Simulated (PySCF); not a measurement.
# GeTe: the SCF solver's settings

Aim: find out which solver settings change the answer for GeTe.

The runs use PySCF 2.14.0; each script names its method and basis.

10 further runs of the same task are left out: 2 for a known fault of the program, 8 that didn't finish.

## 1. Where the work starts

GeTe: 2 atoms, charge 0, spin multiplicity 1.

Bond lengths: Ge1–Te2 2.604 Å.

## 2. The base run

File input.py:

```python
from pyscf import gto, scf, mp

mol = gto.M(
    atom='Ge 0 0 0; Te 0 0 2.604',
    basis='lanl2dz',
    ecp={'Ge': 'lanl2dz', 'Te': 'lanl2dz'},
    charge=0,
    spin=0,
    verbose=3,
)
mf = scf.RHF(mol)
mf.kernel()
mp.MP2(mf).kernel()
mf.dip_moment()
print('orbital energies (hartree):', mf.mo_energy[..., max(0, mol.nelec[1]-3):mol.nelec[0]+3].round(4))
```

On the command line:

```
$ OMP_NUM_THREADS=1 python input.py
```

Its log is not repeated here.

Base result: E(SCF) = -11.487203 Eh, E(MP2) − E(SCF) = -0.08860 Eh, μ = 3.40 D (of the SCF density).

The bond length is a typed value, not an optimised one.

## 3. Initial guess hcore

Variant 1 changes initial guess: minao → hcore.

input.py, as its differences from that of step 2:

```diff
@@ -11,2 +11,3 @@
 mf = scf.RHF(mol)
+mf.init_guess = 'hcore'
 mf.kernel()
```

On the command line:

```
$ OMP_NUM_THREADS=1 python input.py
```

The log of the run:

```text
converged SCF energy = -11.4872029124866
E(RMP2) = -11.575800277559  E_corr = -0.0885973650724276
E(SCS-RMP2) = -11.5756318461482  E_corr = -0.0884289336615912
Dipole moment(X, Y, Z, Debye):  0.00000,  0.00000, -3.40048
orbital energies (hartree): [-0.3381 -0.3075 -0.3075 -0.0247 -0.0247  0.0803]
```

Wall time 0.84 s (1 thread of Arm Neoverse V1, shared host).

Result: E(SCF) = -11.487203 Eh (no change), E(MP2) − E(SCF) = -0.08860 Eh, μ = 3.40 D (of the SCF density).

## 4. Smearing width 0.005 hartree

Variant 2 changes smearing width: none → 0.005 hartree; step after the SCF: mp2 → none.

input.py, as its differences from that of step 2:

```diff
@@ -1,2 +1,2 @@
-from pyscf import gto, scf, mp
+from pyscf import gto, scf
 
@@ -11,4 +11,4 @@
 mf = scf.RHF(mol)
+mf = scf.addons.smearing_(mf, sigma=0.005, method='fermi')
 mf.kernel()
-mp.MP2(mf).kernel()
 mf.dip_moment()
```

On the command line:

```
$ OMP_NUM_THREADS=1 python input.py
```

The log of the run:

```text
converged SCF energy = -11.4872029124874
Dipole moment(X, Y, Z, Debye): -0.00000,  0.00000, -3.40056
orbital energies (hartree): [-0.3381 -0.3075 -0.3075 -0.0247 -0.0247  0.0803]
```

Run time: 0.63 s. Hardware: 1 thread of Arm Neoverse V1, shared host.

This run: E(SCF) = -11.487203 Eh (no change), μ = 3.40 D.

The energy is that at the smeared occupations, without the entropy term.

## 5. DIIS space 2

Variant 3 changes DIIS space: default → 2.

input.py, as its differences from that of step 2:

```diff
@@ -11,2 +11,3 @@
 mf = scf.RHF(mol)
+mf.diis_space = 2
 mf.kernel()
```

On the command line:

```
$ OMP_NUM_THREADS=1 python input.py
```

The log of the run:

```text
converged SCF energy = -11.4872029124318
E(RMP2) = -11.5758016034275  E_corr = -0.0885986909957037
E(SCS-RMP2) = -11.5756330961621  E_corr = -0.0884301837303143
Dipole moment(X, Y, Z, Debye): -0.00000,  0.00000, -3.40044
orbital energies (hartree): [-0.3381 -0.3075 -0.3075 -0.0247 -0.0247  0.0803]
```

Run time: 0.76 s. Hardware: 1 thread of Arm Neoverse V1, shared host.

This run: E(SCF) = -11.487203 Eh (no change), E(MP2) − E(SCF) = -0.08860 Eh, μ = 3.40 D (of the SCF density).

## 6. Side by side

| run | E(SCF) (hartree) | from base (eV) | SCF dipole (D) | after the SCF |
| --- | --- | --- | --- | --- |
| base | -11.487203 | 0 | 3.40 | MP2 correlation -2.411 eV |
| initial guess hcore | -11.487203 | 0.0000 | 3.40 | MP2 correlation -2.411 eV |
| smearing width 0.005 hartree | -11.487203 | 0.0000 | 3.40 | n/a |
| DIIS space 2 | -11.487203 | 0.0000 | 3.40 | MP2 correlation -2.411 eV |

Wall time on 1 thread of Arm Neoverse V1, shared host, start-up included: base 0.9 s; initial guess hcore 0.84 s; smearing width 0.005 hartree 0.63 s; DIIS space 2 0.76 s.

**Reading.** The SCF energy stays the same, to the digits that matter, with initial guess hcore or smearing width 0.005 hartree or DIIS space 2.
